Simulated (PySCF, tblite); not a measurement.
**C₄H₆NSeSi radical: geometry, infrared bands and EPR parameters**

Aim: predict the infrared bands and EPR parameters of C₄H₆NSeSi radical (`[SiH3]Cc1c[c][se]n1`).

Programs: tblite 0.8.0 and PySCF 2.14.0, with density-fitted response routines of our own. Each step states its level of theory. These are calculated values for one molecule in the gas phase, unless marked as measured. Atoms count from 0, in the outputs and in this text.

## (1) Starting geometry

13 atoms, charge 0, multiplicity 2; geometry from: force field or distance geometry start.

Bonds of the start (Å): Si0–C1 1.88, C1–C2 1.53, C2–C3 1.35, C3–C4 1.36, C4–Se5 1.86, Se5–N6 1.73, N6–C2 1.32, Si0–H7 1.45, Si0–H8 1.47, Si0–H9 1.46, C1–H10 1.10, C1–H11 1.08, C3–H12 1.10.

## (2) Geometry optimisation with GFN2-xTB

The job: settings as JSON, then the geometry in Å.

```
{"job": {"kind": "relax", "xc": "GFN2-xTB", "basis": "xTB"}, "charge": 0, "multiplicity": 2}
Si    -1.793900    -0.057500     0.578000
C     -0.575600    -0.660900    -0.721000
C      0.792000    -0.221400    -0.200100
C      1.336100     0.971900    -0.523200
C      2.555900     1.208800     0.032900
Se     3.014800    -0.279200     1.050300
N      1.509700    -0.995300     0.596200
H     -2.713400     0.837200    -0.103700
H     -1.071300     0.627400     1.664900
H     -2.521600    -1.180200     1.162500
H     -0.627500    -1.761100    -0.710100
H     -0.742600    -0.197800    -1.680600
H      0.833100     1.708500    -1.163700
```

Command:

```sh
OMP_NUM_THREADS=1 python probes_run.py task.json out
```

The driver reads the jobs from task.json and runs them one after another.

**Question.** This job is followed by: GFN2-xTB harmonic vibrations, gas phase; UKS B3LYP, def2-TZVP-core on Se, pcH-1 on C H N Si, non-relativistic, mean-field spin-orbit, GIAO. Predict these results of the whole session: strongest single infrared mode (GFN2-xTB); zero-point energy (GFN2-xTB); g(iso) (B3LYP); ⟨S²⟩; largest a(iso) (averaged by class); potential on the surface of density 0.002 e/bohr³, 1st and 99th percentile.

As calculated:

| quantity | value |
| --- | --- |
| strongest single infrared mode (GFN2-xTB) | 2276 cm⁻¹, 316 km/mol |
| zero-point energy (GFN2-xTB) | 50.9 kcal/mol |
| g(iso) (B3LYP) | 1.99562 |
| ⟨S²⟩ | 0.759 (exact 0.75) |
| largest a(iso) (averaged by class) | 13C on C4, 435.3 MHz |
| potential on the surface of density 0.002 e/bohr³, 1st and 99th percentile | -1.34 V and 1.20 V |

In words: Over 115 steps the energy fell by 0.340 eV; of the close pairs, C2–C3 changed most, 1.351 to 1.426 Å. No mode is imaginary among the 33: a minimum at this level. The strongest single mode, at 2276 cm⁻¹, moves mainly H9. Unscaled tight-binding wavenumbers are off by several per cent, some by more. Its intensities can rank the bands wrongly. C4 carries the largest spin population, 0.96 e. The isotropic g lies 6.7 ppt below the free-electron value. The hyperfine terms hold no scalar relativity, which the heavier nuclei need. The conformer search found further structures of the same energy, which may be mirror or relabelled copies of this one.

Wall time with 13 atoms in the input: PySCF, 4 min, on one thread of Arm Neoverse V1. The hosts were shared, so the times are rough.
